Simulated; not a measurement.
**Si₂H₄SF₂: geometry optimisation**

The task: find the minimum of Si₂H₄SF₂ nearest to the start.

The runs use an electronic-structure code; RKS PBE-D4/def2-SVPD.

## 1. The starting structure

9 atoms, charge 0, spin multiplicity 1.

Atoms are counted from 1 here; the program's logs count them from 0.

Bond lengths: F1–Si2 1.643 Å, Si2–F3 1.643 Å, Si2–S4 2.125 Å, Si2–H6 1.487 Å, S4–Si5 2.193 Å, Si5–H7 1.498 Å, Si5–H8 1.497 Å, Si5–H9 1.498 Å. Angles: F1–Si2–F3 104.5°, F1–Si2–S4 111.2°, F1–Si2–H6 109.3°, F3–Si2–S4 111.3°, F3–Si2–H6 109.3°, S4–Si2–H6 111.0°, Si2–S4–Si5 99.8°, S4–Si5–H7 110.2°, S4–Si5–H8 103.4°, S4–Si5–H9 110.2°, H7–Si5–H8 111.0°, H7–Si5–H9 110.7°, H8–Si5–H9 111.1°.

Geometry (Å):

```csv
atom,x (Å),y (Å),z (Å)
F1,-1.2620,0.0917,1.8266
Si2,-0.9071,1.1922,0.6594
F3,0.5190,1.8530,1.1376
S4,-0.7275,0.2652,-1.2438
Si5,0.8571,-1.1866,-0.8048
H6,-1.9559,2.2467,0.6425
H7,2.1114,-0.4764,-0.3976
H8,1.0431,-1.9021,-2.1061
H9,0.4102,-2.1302,0.2690
```

## 2. Relaxation

The input, input.yaml:

```yaml
crystal:
  periodic: [false, false, false]
  atoms:
    - { symbol: F, position_ang: [-1.261996, 0.091652, 1.82658] }
    - { symbol: Si, position_ang: [-0.907135, 1.192216, 0.659364] }
    - { symbol: F, position_ang: [0.518989, 1.852994, 1.137616] }
    - { symbol: S, position_ang: [-0.727506, 0.265184, -1.243802] }
    - { symbol: Si, position_ang: [0.857104, -1.186557, -0.804814] }
    - { symbol: H, position_ang: [-1.955864, 2.246737, 0.642462] }
    - { symbol: H, position_ang: [2.111423, -0.476409, -0.397561] }
    - { symbol: H, position_ang: [1.043143, -1.902059, -2.106085] }
    - { symbol: H, position_ang: [0.410243, -2.130158, 0.26904] }
basis:
  gaussian: { orbitals: def2-SVPD }
hamiltonian:
  xc: pbe
  dispersion: d4
output:
  forces: true
relax:
  f_tol: 0.003
  max_steps: 120
```

Command:

```bash
$ dft run input.yaml --threads 1 --pin off --max-ram 2560MiB --backend cpu --events-out ev --progress --plain --runs-dir out
```

Standard output:

```text
Warning: RAYON_NUM_THREADS=1 ignored (pool sized by the plan → 1); use --threads N
The last accepted step is kept in <dir> (removed where the run ends without a failure and the disk answers)
Engine: dft, aarch64-unknown-linux-gnu
Functional definition: PBE
  parameter kappa = 0.804
  parameter beta = 0.06672455060314922
  exchange = pbe_x(kappa = kappa, mu = beta*pi^2/3)
  correlation = pbe_c(beta = beta)
1352 factors; their error is unknown
mean field evaluation 1: about -32060.1559 eV, gradient 4.7e1 eV
mean field evaluation 2: about -32047.5986 eV, gradient 1.0e2 eV
mean field evaluation 4: about -32063.9535 eV, gradient 4.5e0 eV
mean field evaluation 8: about -32064.0196 eV, gradient 6.5e-2 eV
mean field evaluation 16: about -32063.9896 eV, gradient 3.9e-5 eV
mean field -32063.98963422 eV, -1178.3298853047 hartree, gradient 3.9e-5 eV, S^2 0.000000; 0 other end points of the search recorded, 0 dependent functions left out
the calculation of the forces begins
reference -32063.98969101 eV, -1178.3298873918 hartree; 33, 33 occupied and 120, 120 virtual orbitals, 1352 factors
relax step   1: F+E_penalty+E_count = -32064.23703751 eV  Δ(F+E_penalty+E_count) = +0.000e0 eV  max|allowed force component| = 1.766e-2 eV/Å  Δτ_max = 0.0000 Å  (27 SCF iters, accepted)
these checks for a lower state are left out or cut short: starts, cluster_reference, orbital_swaps, neighbouring_geometries, increment
1352 factors; their error is unknown
mean field -32063.98966385 eV, -1178.3298863937 hartree, gradient 1.4e-5 eV, S^2 0.000000; 0 other end points of the search recorded, 0 dependent functions left out
the calculation of the forces begins
reference -32063.98972064 eV, -1178.3298884807 hartree; 33, 33 occupied and 120, 120 virtual orbitals, 1352 factors
relax step   2: F+E_penalty+E_count = -32064.23706432 eV  Δ(F+E_penalty+E_count) = -2.681e-5 eV  max|allowed force component| = 7.319e-3 eV/Å  Δτ_max = 0.0028 Å  (23 SCF iters, accepted)
these checks for a lower state are left out or cut short: starts, cluster_reference, orbital_swaps, neighbouring_geometries, increment
1352 factors; their error is unknown
mean field -32063.98966776 eV, -1178.3298865373 hartree, gradient 5.3e-5 eV, S^2 0.000000; 0 other end points of the search recorded, 0 dependent functions left out
the calculation of the forces begins
reference -32063.98972455 eV, -1178.3298886243 hartree; 33, 33 occupied and 120, 120 virtual orbitals, 1352 factors
relax step   3: F+E_penalty+E_count = -32064.23708260 eV  Δ(F+E_penalty+E_count) = -1.828e-5 eV  max|allowed force component| = 4.048e-3 eV/Å  Δτ_max = 0.0014 Å  (20 SCF iters, accepted)
these checks for a lower state are left out or cut short: starts, cluster_reference, orbital_swaps, neighbouring_geometries, increment
1352 factors; their error is unknown
mean field evaluation 32: about -32063.9896 eV, gradient 2.4e-5 eV
mean field -32063.98963637 eV, -1178.3298853837 hartree, gradient 2.4e-5 eV, S^2 0.000000; 0 other end points of the search recorded, 0 dependent functions left out
the calculation of the forces begins
reference -32063.98969315 eV, -1178.3298874703 hartree; 33, 33 occupied and 120, 120 virtual orbitals, 1352 factors
relax step   4: F+E_penalty+E_count = -32064.23708599 eV  Δ(F+E_penalty+E_count) = -3.397e-6 eV  max|allowed force component| = 1.995e-2 eV/Å  Δτ_max = 0.0033 Å  (23 SCF iters, accepted)
these checks for a lower state are left out or cut short: starts, cluster_reference, orbital_swaps, neighbouring_geometries, increment
1352 factors; their error is unknown
mean field -32063.98964200 eV, -1178.3298855907 hartree, gradient 8.5e-5 eV, S^2 0.000000; 0 other end points of the search recorded, 0 dependent functions left out
the calculation of the forces begins
reference -32063.98969878 eV, -1178.3298876773 hartree; 33, 33 occupied and 120, 120 virtual orbitals, 1352 factors
relax step   5: F+E_penalty+E_count = -32064.23709477 eV  Δ(F+E_penalty+E_count) = -8.780e-6 eV  max|allowed force component| = 1.335e-3 eV/Å  Δτ_max = 0.0017 Å  (21 SCF iters, accepted)
1352 factors; their error is unknown
mean field -32063.98964200 eV, -1178.3298855907 hartree, gradient 8.5e-5 eV, S^2 0.000000; 1 other end points of the search recorded, 0 dependent functions left out
the calculation of the forces begins
reference -32063.98969878 eV, -1178.3298876773 hartree; 33, 33 occupied and 120, 120 virtual orbitals, 1352 factors
Total energy: -32064.23715155 eV, -1178.3389813991 hartree
Atom 0 at    -1.265674     0.092624     1.827032 Å, force     0.000085    -0.000559     0.000070 eV/Å
Atom 1 at    -0.906258     1.190500     0.658810 Å, force    -0.000161    -0.000462    -0.000201 eV/Å
Atom 2 at     0.521874     1.848959     1.134302 Å, force     0.000971    -0.000328    -0.000275 eV/Å
Atom 3 at    -0.732357     0.262598    -1.244182 Å, force    -0.000547     0.000908     0.001335 eV/Å
Atom 4 at     0.856259    -1.185538    -0.804347 Å, force    -0.000227     0.000531     0.001135 eV/Å
Atom 5 at    -1.951085     2.248017     0.643778 Å, force    -0.000600     0.000379    -0.001029 eV/Å
Atom 6 at     2.107668    -0.471690    -0.395379 Å, force     0.000067     0.000004    -0.000101 eV/Å
Atom 7 at     1.046792    -1.900977    -2.105745 Å, force     0.000312    -0.000414    -0.000598 eV/Å
Atom 8 at     0.411182    -2.130893     0.268532 Å, force     0.000099    -0.000059    -0.000335 eV/Å
Dipole moment:     0.014938    -0.104471    -0.224488 e Å
```

Run time: 37 s. Hardware: 1 thread of Arm Neoverse V2, shared host; peak memory 0.2 GiB.

Step by step:

```csv
step,energy from step 1 (eV),largest force component (eV/Å)
1,0.0000,0.0177
2,0.0000,0.0073
3,0.0000,0.0040
4,0.0000,0.0200
5,-0.0001,0.0013
```

Bonds that changed most:

```csv
bond,before (Å),after (Å),change (Å)
S4–Si5,2.193,2.194,+0.001
Si5–H8,1.497,1.497,+0.001
Si2–H6,1.487,1.487,-0.001
Si2–S4,2.125,2.124,-0.000
Si5–H7,1.498,1.498,-0.000
Si5–H9,1.498,1.498,-0.000
F1–Si2,1.643,1.643,-0.000
Si2–F3,1.643,1.643,+0.000
```

## 3. Results

| quantity | value |
| --- | --- |
| energy gained | 0.0001 eV |
| root mean square move | 0.004 Å |
| dipole moment | 1.19 D |

What this shows: Bond lengths: F1–Si2 1.643 Å, Si2–F3 1.643 Å, Si2–S4 2.124 Å, Si2–H6 1.487 Å, S4–Si5 2.194 Å, Si5–H7 1.498 Å, Si5–H8 1.497 Å, Si5–H9 1.498 Å. Angles: F1–Si2–F3 104.6°, F1–Si2–S4 111.3°, F1–Si2–H6 109.2°, F3–Si2–S4 111.3°, F3–Si2–H6 109.2°, S4–Si2–H6 111.1°, Si2–S4–Si5 99.7°, S4–Si5–H7 110.2°, S4–Si5–H8 103.5°, S4–Si5–H9 110.2°, H7–Si5–H8 111.0°, H7–Si5–H9 110.7°, H8–Si5–H9 111.0°. No frequencies were computed here.
